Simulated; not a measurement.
# Mg4Ag3F12: the cost of one run

Method: DFT PBEsol, scalar-relativistic, plane waves, PAW.

3 further runs of the same task are left out: 1 that didn't finish, 2 set aside as unsound or not needed.

**1. Starting point**

The structure is cubic, space group Im-3m (No. 229). Conventional cell: a = 7.833 Å, b = 7.833 Å, c = 7.833 Å, α = 90.00°, β = 90.00°, γ = 90.00°. Mg (site symmetry -3m) has 6 F at 1.96 Å as nearest neighbours. Ag (site symmetry 4/mmm) is surrounded by 12 F at 2.77 Å. F (site symmetry mm2) is surrounded by 2 Mg at 1.96 Å and 3 Ag at 2.77 Å.

The input asks for a charge of -1 e on the cell.

Coordinates:

```
Mg Ag F
1.0
    -3.91641    3.91641    3.91641
     3.91641   -3.91641    3.91641
     3.91641    3.91641   -3.91641
Mg Ag F
4 3 12
Cartesian
  3.9164 0.0000 0.0000
  0.0000 3.9164 0.0000
  0.0000 0.0000 3.9164
  0.0000 0.0000 0.0000
  1.9582 1.9582 -1.9582
  1.9582 -1.9582 1.9582
  -1.9582 1.9582 1.9582
  1.9582 0.0000 3.9164
  1.9582 0.0000 0.0000
  5.8746 0.0000 0.0000
  1.9582 3.9164 0.0000
  0.0000 5.8746 0.0000
  3.9164 1.9582 0.0000
  0.0000 1.9582 0.0000
  0.0000 1.9582 3.9164
  3.9164 0.0000 1.9582
  0.0000 3.9164 1.9582
  0.0000 0.0000 5.8746
  0.0000 0.0000 1.9582
```

It goes back to an entry of the Materials Project, which need not be the stable form.

It is built from the cell relaxed beforehand with the same method (12.01 Å³/atom).

**2. The vacancy and the jump**

The supercell lacks one Ag atom, at fractional position (0.500, 0.500, 0.500), and holds 19 atoms and a charge of -1 e on a uniform background. Atom 5 (Ag), 3.92 Å away, is to jump into the empty site. The cell is fixed.

**3. Relaxing around the vacancy**

File input.yaml:

```yaml
crystal:
  lattice:
    - [-3.916414924, 3.916414924, 3.916414924]
    - [3.916414924, -3.916414924, 3.916414924]
    - [3.916414924, 3.916414924, -3.916414924]
  atoms:
    - { symbol: Mg, position: [0.0, 0.5, 0.5] }
    - { symbol: Mg, position: [0.5, 0.0, 0.5] }
    - { symbol: Mg, position: [0.5, 0.5, 0.0] }
    - { symbol: Mg, position: [0.0, 0.0, 0.0] }
    - { symbol: Ag, position: [0.0, 0.0, 0.5] }
    - { symbol: Ag, position: [0.0, 0.5, 0.0] }
    - { symbol: Ag, position: [0.5, 0.0, 0.0] }
    - { symbol: F, position: [0.5, 0.75, 0.25] }
    - { symbol: F, position: [0.0, 0.25, 0.25] }
    - { symbol: F, position: [0.0, 0.75, 0.75] }
    - { symbol: F, position: [0.5, 0.25, 0.75] }
    - { symbol: F, position: [0.75, 0.0, 0.75] }
    - { symbol: F, position: [0.25, 0.5, 0.75] }
    - { symbol: F, position: [0.25, 0.0, 0.25] }
    - { symbol: F, position: [0.75, 0.5, 0.25] }
    - { symbol: F, position: [0.25, 0.75, 0.5] }
    - { symbol: F, position: [0.75, 0.25, 0.5] }
    - { symbol: F, position: [0.75, 0.75, 0.0] }
    - { symbol: F, position: [0.25, 0.25, 0.0] }
total_charge: -1
basis:
  ecutwfc: 420
kpoints:
  mp_grid: { grid: [4, 4, 4] }
hamiltonian:
  xc: pbesol
scf:
  occupations: { method: gaussian, width: 0.05 }
output:
  forces: true
  stress: true
  eigenvalues: true
relax:
  adjacent_minimum: "off"
  f_tol: 0.02
  max_steps: 50
```

Command:

```
$ dft run input.yaml --threads 4 --pin off --max-ram 9216MiB --backend cpu --events-out ev --progress --plain --runs-dir out
```

**Question.** How long does this run take on 4 threads of an x86-64 CPU, shared host, and how much memory does it need?

About 8.9 s, with a peak of 0.91 GiB.
